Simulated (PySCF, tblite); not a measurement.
# C6H8BrFSi: geometry, infrared bands and NMR shifts

Wanted: the infrared bands and NMR shifts of C6H8BrFSi (`C=C(F)C1=C(Br)[C@H](C)[SiH2]1`), by calculation.

The runs use tblite 0.8.0 and PySCF 2.14.0, with density-fitted response routines of our own; the level of theory stands in each step. All values are computed, except where a source is named. Atoms count from 0, in the outputs and in this text.

## (1) Starting geometry

17 atoms, charge 0, multiplicity 1; geometry from: force field or distance geometry start.

Bonds of the start (Å): C0–C1 1.33, C1–F2 1.36, C1–C3 1.48, C3–C4 1.28, C4–Br5 1.94, C4–C6 1.46, C6–C7 1.52, C6–Si8 1.81, Si8–C3 1.80, C0–H9 1.07, C0–H10 1.10, C6–H11 1.14, C7–H12 1.09, C7–H13 1.11, C7–H14 1.11, Si8–H15 1.48, Si8–H16 1.48.

## (2) Relaxing the molecule with GFN2-xTB

What the job is given:

```
{"job": {"kind": "relax", "xc": "GFN2-xTB", "basis": "xTB"}, "charge": 0, "multiplicity": 1}
C      2.712800    -1.278400    -0.093700
C      2.105800    -0.285100     0.547300
F      2.775200     0.306100     1.570600
C      0.746900     0.106200     0.120900
C     -0.074700     0.987700     0.551500
Br     0.095400     2.293200     1.982100
C     -1.195800     0.779200    -0.357800
C     -2.468500     0.425000     0.399700
Si    -0.306500    -0.559300    -1.180900
H      3.695700    -1.596500     0.186900
H      2.229900    -1.807500    -0.922600
H     -1.379000     1.673300    -1.035000
H     -2.503900    -0.617200     0.723900
H     -3.311400     0.716700    -0.263400
H     -2.502900     1.116600     1.270300
H     -0.797200    -1.936800    -0.955500
H      0.171100    -0.311100    -2.554300
```

The run is started by

```
OMP_NUM_THREADS=1 python probes_run.py task.json out
```

The driver reads the jobs from task.json and runs them one after another.

**Question.** This job is followed by: GFN2-xTB harmonic vibrations, gas phase; GIAO PBE0/pcSseg-1 NMR shielding, non-relativistic, gas phase. What will the session give for the following? strongest single infrared mode (GFN2-xTB); zero-point energy (GFN2-xTB); 13C shifts against TMS (PBE0/pcSseg-1); 1H shifts against TMS (PBE0/pcSseg-1, means over atoms taken as alike); 19F shifts against CFCl3 (PBE0/pcSseg-1); 79Br shifts against HBr (PBE0/pcSseg-1); 29Si shifts against TMS (PBE0/pcSseg-1).

As calculated:

| quantity | value |
| --- | --- |
| strongest single infrared mode (GFN2-xTB) | 2311 cm⁻¹, 408 km/mol |
| zero-point energy (GFN2-xTB) | 73.0 kcal/mol |
| 13C shifts against TMS (PBE0/pcSseg-1) | 172.5, 161.4, 142.6, 102.1, 37.4, 18.6 ppm |
| 1H shifts against TMS (PBE0/pcSseg-1, means over atoms taken as alike) | 5.03, 4.83, 4.55, 4.51, 2.32, 1.38 ppm |
| 19F shifts against CFCl3 (PBE0/pcSseg-1) | -107.3 ppm |
| 79Br shifts against HBr (PBE0/pcSseg-1) | 685 ppm |
| 29Si shifts against TMS (PBE0/pcSseg-1) | -51.9 ppm |

**Reading.** Relaxing lowered the energy by 0.896 eV in 70 steps; the close pair that moved most is C6–Si8, from 1.806 to 1.937 Å. All 45 modes are real, so the xTB geometry is a minimum. The strongest single mode, at 2311 cm⁻¹, moves mainly H16 and H15. Unscaled tight-binding wavenumbers are off by several per cent, some by more. Its intensities can rank the bands wrongly. C4 stands next to heavy halogen, whose spin-orbit shielding this run leaves out, so the computed shift lies too far downfield, most of all for carbon beside Br or I. At PBE0/pcSseg-1: The widest tensor belongs to Br5: span 1414 ppm, with a paramagnetic part of -1186 ppm. Spin-orbit coupling is left out, which matters for shieldings and couplings at and beside the heavy atoms.

Wall-clock times with 17 atoms in the input: PBE0/pcSseg-1 NMR shielding in PySCF, 91 s, on one thread of Arm Neoverse N1. Time covers all that its run computed. The hosts were shared, so the times are rough.
